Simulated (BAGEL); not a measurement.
**GaH2Br (SMILES [GaH2][Br]) at HF/aug-cc-pVDZ (density fitting with qzvpp-jkfit)**

Aim: the vertical ionisation energy of GaH2Br at HF/aug-cc-pVDZ (density fitting with qzvpp-jkfit), from 2 runs. 

The results are computed with BAGEL 1.2.2.

3 further runs of the same task are left out: 2 that didn't finish, 1 set aside as unsound or not needed.

### Step 1. The structure to begin with

The species is GaH2Br (4 atoms), meant as a singlet with charge 0. SMILES: `[GaH2][Br]`. The coordinates come from a PBE0-D4/def2-TZVP relaxation.

Bond lengths: Ga1–Br2 2.294 Å, Ga1–H3 1.557 Å, Ga1–H4 1.557 Å. Angles: Br2–Ga1–H3 115.4°, Br2–Ga1–H4 115.4°, H3–Ga1–H4 129.2°.

### Step 2. The energy at HF/aug-cc-pVDZ (density fitting with qzvpp-jkfit)

Contents of input.json:

```json
{ "bagel" : [

{
  "title" : "molecule",
  "basis" : "aug-cc-pvdz.json",
  "df_basis" : "qzvpp-jkfit",
  "angstrom" : true,
  "geometry" : [
    { "atom" : "Ga", "xyz" : [   -0.204200,    0.020100,   -0.098100 ] },
    { "atom" : "Br", "xyz" : [    1.883000,   -0.317000,    0.792600 ] },
    { "atom" : "H", "xyz" : [   -1.324000,   -0.909600,    0.453800 ] },
    { "atom" : "H", "xyz" : [   -0.299300,    1.146100,   -1.168600 ] }
  ]
},
{ "title" : "hf" },
{ "title" : "print", "file" : "orbitals.molden", "orbitals" : true }

]}
```

The basis set aug-cc-pVDZ is read from a file made from the Basis Set Exchange's data (not shown).

Started as:

```sh
$ BAGEL_NUM_THREADS=1 BAGEL input.json > input.out
```

What it wrote:

```text
* using 1 threads per process

  ===============================================================
  ===============================================================

  *** Geometry ***

  { "atom" : "Ga", "xyz" : [     -0.385882,      0.037983,     -0.185382 ] },
  { "atom" : "Br", "xyz" : [      3.558354,     -0.599043,      1.497797 ] },
  { "atom" : "H", "xyz" : [     -2.501997,     -1.718895,      0.857558 ] },
  { "atom" : "H", "xyz" : [     -0.565595,      2.165815,     -2.208334 ] },

  Number of auxiliary basis functions:      568

  Since a DF basis is specified, we compute 2- and 3-index integrals:
    o Being stored without compression. Storage requirement is 0.037 GB

  Number of basis functions:       90
  Number of electrons      :       68

    * METHOD: MOLECULE                             0.37

  *** RHF ***

  === Nuclear Repulsion ===
   282.8276995302

      * DIIS with orbital gradients will be used.

  === RHF iteration (aug-cc-pvdz.json) ===
      0      -4496.77339900          0.00642050           0.12
      1      -4496.81201343          0.00233817           0.12
      2      -4496.81589387          0.00064014           0.12
      3      -4496.81625549          0.00010950           0.12
      4      -4496.81626262          0.00003011           0.12
      5      -4496.81626351          0.00000937           0.12
      6      -4496.81626361          0.00000155           0.12
      7      -4496.81626361          0.00000030           0.12
      8      -4496.81626361          0.00000009           0.12
      9      -4496.81626361          0.00000003           0.12
     10      -4496.81626361          0.00000001           0.12
    * SCF iteration converged.

    * Permanent dipole moment:
           (    0.774824,    -0.125090,     0.330571) a.u.

    * METHOD: HF                                   1.65

    * METHOD: PRINT                                0.02

  ===============================================================
```

Wall time 2.2 s (1 thread of Arm Neoverse V1, shared host); peak memory 0.15 GiB.

### Step 3. The doublet cation, same level

Contents of input.json:

```json
{ "bagel": [

{
  "title": "molecule",
  "basis": "aug-cc-pvdz.json",
  "df_basis": "qzvpp-jkfit",
  "angstrom": true,
  "geometry": [
    { "atom": "Ga", "xyz": [   -0.204200,    0.020100,   -0.098100 ] },
    { "atom": "Br", "xyz": [    1.883000,   -0.317000,    0.792600 ] },
    { "atom": "H", "xyz": [   -1.324000,   -0.909600,    0.453800 ] },
    { "atom": "H", "xyz": [   -0.299300,    1.146100,   -1.168600 ] }
  ]
},
{
  "title": "uhf",
  "charge": 1,
  "nopen": 1
},
{
  "title": "print",
  "file": "orbitals.molden",
  "orbitals": true
}

]}
```

The basis set aug-cc-pVDZ is read from a file made from the Basis Set Exchange's data (not shown).

Started as:

```sh
$ BAGEL_NUM_THREADS=1 BAGEL input.json > input.out
```

What it wrote:

```text
* using 1 threads per process

  ===============================================================
  ===============================================================

  *** Geometry ***

  { "atom" : "Ga", "xyz" : [     -0.385882,      0.037983,     -0.185382 ] },
  { "atom" : "Br", "xyz" : [      3.558354,     -0.599043,      1.497797 ] },
  { "atom" : "H", "xyz" : [     -2.501997,     -1.718895,      0.857558 ] },
  { "atom" : "H", "xyz" : [     -0.565595,      2.165815,     -2.208334 ] },

  Number of auxiliary basis functions:      568

  Since a DF basis is specified, we compute 2- and 3-index integrals:
    o Being stored without compression. Storage requirement is 0.037 GB

  Number of basis functions:       90
  Number of electrons      :       68

    * METHOD: MOLECULE                             0.37

  *** Open-shell HF ***

  === Nuclear Repulsion ===
   282.8276995302

      * DIIS with orbital gradients will be used.

  === UHF iteration (aug-cc-pvdz.json) ===
      0      -4496.35931959          0.01446770           0.24
      1      -4496.41273697          0.00842536           0.24
      2      -4496.42781386          0.00384627           0.24
      3      -4496.43479796          0.00231432           0.24
      4      -4496.44061502          0.00215192           0.24
      5      -4496.44400936          0.00208043           0.24
      6      -4496.44674872          0.00595088           0.24
      7      -4496.44974434          0.00205697           0.24
      8      -4496.45626519          0.00224450           0.24
      9      -4496.45801995          0.00052342           0.24
     10      -4496.45815275          0.00007107           0.24
     11      -4496.45815571          0.00000506           0.24
     12      -4496.45815617          0.00000223           0.24
     13      -4496.45815634          0.00000112           0.24
     14      -4496.45815639          0.00000058           0.24
     15      -4496.45815640          0.00000013           0.24
     16      -4496.45815640          0.00000005           0.24
     17      -4496.45815640          0.00000004           0.24
     18      -4496.45815640          0.00000003           0.24
     19      -4496.45815640          0.00000002           0.24
     20      -4496.45815640          0.00000000           0.25
    * SCF iteration converged.

    * S^2 (UHF) is 0.7589

    * Permanent dipole moment:
           (   -0.023386,     0.003824,    -0.010053) a.u.

    * METHOD: UHF                                  5.39

    * METHOD: PRINT                                0.02

  ===============================================================
```

Wall time 6 s (1 thread of Arm Neoverse V1, shared host); peak memory 0.15 GiB.

### Step 4. Outcome

Level: HF/aug-cc-pVDZ (density fitting with qzvpp-jkfit).

| quantity | value |
| --- | --- |
| singlet GaH2Br: total energy | -4496.81626 Eh |
| singlet GaH2Br: dipole moment | 2.16 D |
| singlet GaH2Br: HOMO energy | -10.96 eV |
| singlet GaH2Br: LUMO energy | 0.41 eV |
| singlet GaH2Br: HOMO–LUMO gap | 11.37 eV |
| doublet cation: total energy | -4496.45816 Eh |
| doublet cation: ⟨S²⟩ | 0.759 |
| vertical ionisation energy (to the doublet cation) | 9.745 eV |

**Reading.** The vertical ionisation energy comes to 9.74 eV (940 kJ/mol). −ε(HOMO) before ionisation, 10.96 eV, is 1.22 eV above this ionisation energy.
